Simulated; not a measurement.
# PtSeS3: what a guessed cell relaxes into

The task: take a trial cell of PtSeS3 to zero force and stress.

Program: an electronic-structure code. Level of theory: DFT PBE, scalar-relativistic, plane waves, PAW. These are calculated values, not measurements.

## (1) Starting point

Symmetry: Pm-3m, No. 221, cubic system. The conventional cell has a = 4.840 Å, b = 4.840 Å, c = 4.840 Å, α = 90.00°, β = 90.00°, γ = 90.00°. Pt (site symmetry m-3m) is surrounded by 6 S at 2.42 Å. Se (site symmetry m-3m) is surrounded by 12 S at 3.42 Å. Around S (site symmetry 4/mmm) lie 2 Pt at 2.42 Å.

Structure file:

```cif
data_structure
_symmetry_space_group_name_H-M 'Pm-3m'
_symmetry_Int_Tables_number 221
_cell_length_a 4.8402
_cell_length_b 4.8402
_cell_length_c 4.8402
_cell_angle_alpha 90.000
_cell_angle_beta 90.000
_cell_angle_gamma 90.000
_cell_volume 113.39
loop_
_atom_site_label
_atom_site_type_symbol
_atom_site_symmetry_multiplicity
_atom_site_Wyckoff_symbol
_atom_site_fract_x
_atom_site_fract_y
_atom_site_fract_z
_atom_site_occupancy
Pt1 Pt 1 b 0.50000 0.50000 0.50000 1
Se1 Se 1 a 0.00000 0.00000 0.00000 1
S1 S 3 c 0.00000 0.50000 0.50000 1
```

Recipe of the guess: species swapped into a database cell of LuBRh3 (Pm-3m, No. 221), with Se on the Lu sites, Pt on the B sites and S on the Rh sites. Its size is a rough estimate.

## (2) The guess as it stands, on a coarse mesh

input.yaml reads:

```yaml
crystal:
  lattice:
    - [4.84021208, 0.0, 0.0]
    - [0.0, 4.84021208, 0.0]
    - [0.0, 0.0, 4.84021208]
  atoms:
    - { symbol: Pt, position: [0.5, 0.5, 0.5] }
    - { symbol: Se, position: [0.0, 0.0, 0.0] }
    - { symbol: S, position: [0.0, 0.5, 0.5] }
    - { symbol: S, position: [0.5, 0.5, 0.0] }
    - { symbol: S, position: [0.5, 0.0, 0.5] }
basis:
  ecutwfc: 420
kpoints:
  mp_grid: { grid: [4, 4, 4] }
hamiltonian:
  xc: pbe
scf:
  occupations: { method: gaussian, width: 0.1 }
  lower_state_search: "off"
output:
  forces: true
  stress: true
  eigenvalues: true
```

The run is started by

```sh
$ dft run input.yaml --threads 1 --pin off --max-ram 2560MiB --backend cpu --events-out ev --progress --plain --runs-dir out
```

Output (excerpt; [...] marks lines left out):

```text
Warning: RAYON_NUM_THREADS=1 ignored (pool sized by the plan → 1); use --threads N
[...]
Pseudopotentials: kind: paw
Pseudopotential: Pt, paw, valence charge 18, recommended cutoff 420 eV (normal), Pt.paw
Pseudopotential: Se, paw, valence charge 16, recommended cutoff 420 eV (normal), Se.paw
Pseudopotential: S, paw, valence charge 6, recommended cutoff 420 eV (normal), S.paw
Functional definition: PBE
[...]
Crystal: 5 atoms, lattice volume = 113.395 Å³
Basis set: ecut = 420 eV, 2205 PW (Γ), exchange–correlation on 72×72×72 points (8 copies of the dense FFT grid, shifted against one another)
Bands: 32, of which v1, the nominal top of the filled ones, is band 26 counted from 1 (25 counted from 0)
Symmetry: 48 space group operations
Space group: Pm-3m (ITA 221), of the structure as read, at distance tolerance 4.8e-5 Å
k-points: 10 of 64
[...]
SCF iter   1: F=—  HF=-20694.859091 eV  |F-HF|=—  |Δ(HF+E_count)|=         —  Δρ=1.46e-2  dr2=6.15e-1  ethr=1.77e-3  ⟨swp⟩=6.3  Hψ=1339  notcnv=0
[...]
SCF iter   7: F=-20694.781801 eV  HF=-20694.781801 eV  |F-HF|=2.21e-9  |Δ(HF+E_count)|=   9.24e-9  Δρ=4.29e-6  dr2=3.41e-8  ethr=1.92e-10  ⟨swp⟩=7.3  Hψ=1238  notcnv=0
[...]
SCF converged after 7 iterations
Free energy (F): -20694.781801 eV
[...]
E sigma→0 (E₀):  -20694.769051 eV
Entropy (-TS):   -0.025501 eV (-5.100 meV/atom)
Fermi energy:    6.777394 eV
[...]
--- Forces (eV/Å), atoms counted from 1 ---
  atom   1  Pt     0.00000000    -0.00000000    -0.00000000
  atom   2  Se    -0.00000000    -0.00000000     0.00000000
  atom   3  S      0.00000000     0.00000000     0.00000000
  atom   4  S     -0.00000000    -0.00000000     0.00000000
  atom   5  S     -0.00000000    -0.00000000     0.00000000
[...]
--- Stress (GPa, compression-positive) ---
       -6.909273       0.000000       0.000000
        0.000000      -6.909273       0.000000
        0.000000       0.000000      -6.909273
  P = ⅓ Tr σ = -6.9093 GPa (-69.093 kbar)
--- Band table (eV; the first three rows and the last of 10) ---
[...]
```

Wall time 2.5 s (1 thread of Arm Neoverse V1, shared host); peak memory 0.36 GiB.

Read-out: pressure -6.9 GPa, largest force 0.00 eV/Å, gap on this mesh none (metal). A cheap, loose relaxation comes first.

## (3) Spin check on a coarse mesh

Edit input.yaml of step 2 so:

```diff
@@ -6,3 +6,3 @@
   atoms:
-    - { symbol: Pt, position: [0.5, 0.5, 0.5] }
+    - { symbol: Pt, position: [0.5, 0.5, 0.5], spin: 1.0 }
     - { symbol: Se, position: [0.0, 0.0, 0.0] }
@@ -24 +24,4 @@
   eigenvalues: true
+  populations: true
+magnetization:
+  spin_polarized: true
```

The run is started by

```sh
$ dft run input.yaml --threads 1 --pin off --max-ram 2560MiB --backend cpu --events-out ev --progress --plain --runs-dir out
```

Output (excerpt; [...] marks lines left out):

```text
[...]
SCF converged after 16 iterations
Magnetization: 0.0000 μB (26.0000 up, 26.0000 down)
Absolute magnetization: 0.0001 μB (∫|ρ↑−ρ↓|, with the PAW one-centre terms)
Spin contamination: 0.0000 ħ² per cell (⟨S²⟩ above its minimum at these occupations)
Per-site moments (μB) at R_I (Å): [(6.548679768587706e-6, 0.9982937415), (-8.3791414508698e-6, 1.4118005484614806), (7.6181525424574175e-6, 0.9982937415), (7.618152542520456e-6, 0.9982937415), (7.61815254279411e-6, 0.9982937415)]
Free energy (F): -20694.781801 eV
[...]
E sigma→0 (E₀):  -20694.769051 eV
Entropy (-TS):   -0.025500 eV (-5.100 meV/atom)
Fermi energy:    6.777402 eV
[...]
--- Forces (eV/Å), atoms counted from 1 ---
  atom   1  Pt     0.00000000     0.00000000    -0.00000000
  atom   2  Se    -0.00000000     0.00000000     0.00000000
  atom   3  S      0.00000000     0.00000000     0.00000000
  atom   4  S      0.00000000     0.00000000     0.00000000
  atom   5  S     -0.00000000    -0.00000000    -0.00000000
[...]
--- Stress (GPa, compression-positive) ---
       -6.909340       0.000000       0.000000
        0.000000      -6.909340       0.000000
        0.000000       0.000000      -6.909340
  P = ⅓ Tr σ = -6.9093 GPa (-69.093 kbar)
--- Band table (eV; the first three rows and the last of 20) ---
[...]
--- Löwdin populations: 5 sites ---
  site symbol       q [e]    m [muB]
     0     Pt     17.3196     0.0000
     1     Se     15.8939    -0.0000
     2      S      6.1836     0.0000
     3      S      6.1836     0.0000
     4      S      6.1836     0.0000
  spilling = 0.004531 (of n_electrons = 52.000000)
```

Wall time 8.9 s (1 thread of Arm Neoverse V1, shared host); peak memory 0.41 GiB.

By site:

```tsv
atom	Löwdin electrons
Pt1	17.32
Se2	15.89
S3	6.18
S4	6.18
S5	6.18
```

The Löwdin counts miss 0.24 of the 52 electrons, which the atomic orbitals do not span, so they are no charges.

The same cell is solved with trial moments on Pt. The largest site moment that stays is 0.00 μB and the cell's total 0.00 μB. The workflow keeps spin only above 0.25 μB on a site, so the next run goes without spin.

## (4) A loose first relaxation

Edit input.yaml of step 3 so:

```diff
@@ -6,3 +6,3 @@
   atoms:
-    - { symbol: Pt, position: [0.5, 0.5, 0.5], spin: 1.0 }
+    - { symbol: Pt, position: [0.5, 0.5, 0.5] }
     - { symbol: Se, position: [0.0, 0.0, 0.0] }
@@ -24,4 +24,6 @@
   eigenvalues: true
-  populations: true
-magnetization:
-  spin_polarized: true
+relax:
+  adjacent_minimum: "off"
+  f_tol: 0.04
+  max_steps: 70
+  cell: { stress_tol: 0.4 }
```

The run is started by

```sh
$ dft run input.yaml --threads 1 --pin off --max-ram 2560MiB --backend cpu --events-out ev --progress --plain --runs-dir out
```

Output (excerpt; [...] marks lines left out):

```text
Warning: RAYON_NUM_THREADS=1 ignored (pool sized by the plan → 1); use --threads N
[...]
[... 5 set-up lines as earlier in the session ...]
[...]
Crystal: 5 atoms, lattice volume = 113.395 Å³
Basis set: ecut = 420 eV, 2205 PW (Γ), exchange–correlation on 72×72×72 points (8 copies of the dense FFT grid, shifted against one another)
Bands: 32, of which v1, the nominal top of the filled ones, is band 26 counted from 1 (25 counted from 0)
[... 2 set-up lines as earlier in the session ...]
k-points: 10 of 64
[...]
--- Stress (GPa, compression-positive) ---
       -0.183310       0.000000      -0.000000
        0.000000      -0.183310      -0.000000
       -0.000000      -0.000000      -0.183310
  P = ⅓ Tr σ = -0.1833 GPa (-1.833 kbar)
--- Band table (eV; the first three rows and the last of 10) ---
[...]
--- Relaxed structure (2 steps of the walk, 2 accepted, 1 SCFs on fresh bases) ---
  F+E_penalty+E_count = -20695.03945881 eV   max|allowed force component| = 2.327e-29 eV/Å   (the final SCF, on the basis selected at the relaxed cell)
  cell:  # Å, volume = 102.8515 Å³
    - [4.685294555912872, -9.62964972193618e-35, -1.0271626370065259e-33]
    - [-9.62964972193618e-35, 4.685294555912872, 0.0]
    - [-1.0271626370065259e-33, 0.0, 4.685294555912872]
  atoms:
    - { symbol: Pt, position: [0.5, 0.5, 0.5] }
    - { symbol: Se, position: [8.753843442438414e-35, 4.662913765503416e-36, 7.958039493125831e-36] }
    - { symbol: S, position: [-2.5200458394898466e-35, 0.5, 0.5] }
    - { symbol: S, position: [0.5, 0.5, -2.8184723204820702e-36] }
    - { symbol: S, position: [0.5, -2.4868873416018228e-36, 0.5] }
```

It took 7.6 s on 1 thread of Arm Neoverse V1, shared host; peak memory 0.38 GiB.

Relaxation path:

| step | E - E(step 1) (eV/cell) | largest force component (eV/Å) | pressure (GPa) | volume (Å³) |
| --- | --- | --- | --- | --- |
| 1 | 0.0000 | 0.0000 | -6.91 | 113.39 |
| 2 | -0.2589 | 0.0000 | -0.19 | 102.85 |
| 3 | -0.2577 | 0.0000 | -0.18 | 102.85 |

Step 1 is the start. Step 3 repeats the geometry before it on a plane-wave basis chosen anew for that cell, so its energy need not be comparable with the rows above.

|  | before | after | change |
| --- | --- | --- | --- |
| a (Å) | 4.840 | 4.685 | -3.2 % |
| b (Å) | 4.840 | 4.685 | -3.2 % |
| c (Å) | 4.840 | 4.685 | -3.2 % |
| volume (Å³/atom) | 22.68 | 20.57 | -9.3 % |
| shortest distance (Å) | 2.420 | 2.343 | -3.2 % |
| space group (0.01 Å) | Pm-3m | Pm-3m | same |

Forces and stress were held to the start's 48 operations: a distortion of lower symmetry was not tested.

## (5) Spin check on a coarse mesh

input.yaml reads:

```yaml
crystal:
  lattice:
    - [4.6852945559, 0.0, 0.0]
    - [0.0, 4.6852945559, 0.0]
    - [0.0, 0.0, 4.6852945559]
  atoms:
    - { symbol: Pt, position: [0.5, 0.5, 0.5], spin: 1.0 }
    - { symbol: Se, position: [0.0, 0.0, 0.0] }
    - { symbol: S, position: [0.0, 0.5, 0.5] }
    - { symbol: S, position: [0.5, 0.5, 0.0] }
    - { symbol: S, position: [0.5, 0.0, 0.5] }
basis:
  ecutwfc: 420
kpoints:
  mp_grid: { grid: [4, 4, 4] }
hamiltonian:
  xc: pbe
scf:
  occupations: { method: gaussian, width: 0.1 }
  lower_state_search: "off"
output:
  forces: true
  stress: true
  eigenvalues: true
  populations: true
magnetization:
  spin_polarized: true
```

The run is started by

```sh
$ dft run input.yaml --threads 1 --pin off --max-ram 2560MiB --backend cpu --events-out ev --progress --plain --runs-dir out
```

Output (excerpt; [...] marks lines left out):

```text
[...]
SCF converged after 16 iterations
Magnetization: 0.0000 μB (26.0000 up, 26.0000 down)
Absolute magnetization: 0.0000 μB (∫|ρ↑−ρ↓|, with the PAW one-centre terms)
Spin contamination: 0.0000 ħ² per cell (⟨S²⟩ above its minimum at these occupations)
Per-site moments (μB) at R_I (Å): [(7.954942062985444e-7, 0.9663420021543749), (-6.109307761576052e-7, 1.3666139653374878), (-1.153545228561366e-7, 0.9663420021543749), (-1.153545229067285e-7, 0.9663420021543749), (-1.153545230704287e-7, 0.9663420021543749)]
Free energy (F): -20695.039459 eV
[...]
E sigma→0 (E₀):  -20695.028503 eV
Entropy (-TS):   -0.021913 eV (-4.383 meV/atom)
Fermi energy:    8.211645 eV
[...]
--- Forces (eV/Å), atoms counted from 1 ---
  atom   1  Pt     0.00000000    -0.00000000    -0.00000000
  atom   2  Se    -0.00000000     0.00000000    -0.00000000
  atom   3  S      0.00000000     0.00000000     0.00000000
  atom   4  S      0.00000000     0.00000000    -0.00000000
  atom   5  S      0.00000000    -0.00000000     0.00000000
[...]
--- Stress (GPa, compression-positive) ---
       -0.183312      -0.000000       0.000000
       -0.000000      -0.183312       0.000000
        0.000000       0.000000      -0.183312
  P = ⅓ Tr σ = -0.1833 GPa (-1.833 kbar)
--- Band table (eV; the first three rows and the last of 20) ---
[...]
--- Löwdin populations: 5 sites ---
  site symbol       q [e]    m [muB]
     0     Pt     17.2980     0.0000
     1     Se     15.8967    -0.0000
     2      S      6.1765     0.0000
     3      S      6.1765     0.0000
     4      S      6.1765     0.0000
  spilling = 0.005306 (of n_electrons = 52.000000)
```

It took 7.2 s on 1 thread of Arm Neoverse V1, shared host; peak memory 0.38 GiB.

Per atom:

```tsv
atom	Löwdin electrons
Pt1	17.30
Se2	15.90
S3	6.18
S4	6.18
S5	6.18
```

The Löwdin counts miss 0.28 of the 52 electrons, which the atomic orbitals do not span, so they are no charges.

The same cell is solved with trial moments on Pt. The largest site moment that stays is 0.00 μB and the cell's total 0.00 μB. The workflow keeps spin only above 0.25 μB on a site, so the next run goes without spin.

[end of part 1 of 2]
